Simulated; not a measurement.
# ZnSb: the cost of one run

Program: an electronic-structure code. Level of theory: DFT PBEsol, scalar-relativistic, plane waves, PAW. These are calculated values, not measurements.

**1. The starting structure**

It takes space group Pm-3m (No. 221, cubic). Conventional cell: a = 3.655 Å, b = 3.655 Å, c = 3.655 Å, α = 90.00°, β = 90.00°, γ = 90.00°. Mg (site symmetry m-3m) has 8 Sb at 3.17 Å as nearest neighbours. Sb (site symmetry m-3m) is surrounded by 8 Mg at 3.17 Å.

As a file:

```
CELL_PARAMETERS angstrom
3.65531 0.00000 0.00000
0.00000 3.65531 0.00000
0.00000 0.00000 3.65531
ATOMIC_POSITIONS crystal
Mg 0.00000 0.00000 0.00000
Sb 0.50000 0.50000 0.50000
```

The structure comes from the Materials Project (structure only).

**2. One element swapped, cell strained: Mg → Zn, first probe**

Against the listed cell: Zn takes all sites of Mg, and lengths are scaled by 0.959 as a first guess of the size; strain xx, yy, zz, yz, xz, xy = +3.5, +3.5, +3.5, +0.0, +0.0, +0.0 %.

input.yaml

```yaml
crystal:
  lattice:
    - [3.6288259985, 0.0, 0.0]
    - [0.0, 3.6288259985, 0.0]
    - [0.0, 0.0, 3.6288259985]
  atoms:
    - { symbol: Zn, position: [0.0, 0.0, 0.0] }
    - { symbol: Sb, position: [0.5, 0.5, 0.5] }
basis:
  ecutwfc: 420
kpoints:
  mp_grid: { grid: [6, 6, 6] }
hamiltonian:
  xc: pbesol
scf:
  occupations: { method: gaussian, width: 0.1 }
output:
  forces: true
  stress: true
  eigenvalues: true
```

The run is started by

```console
dft run input.yaml --threads 1 --pin off --max-ram 1331MiB --backend cpu --events-out ev --progress --plain --runs-dir out
```

**Question.** How long does this run take on 1 thread of an x86-64 CPU, shared host, and how much memory does it need?

About 3.4 s, with a peak of 0.33 GiB.
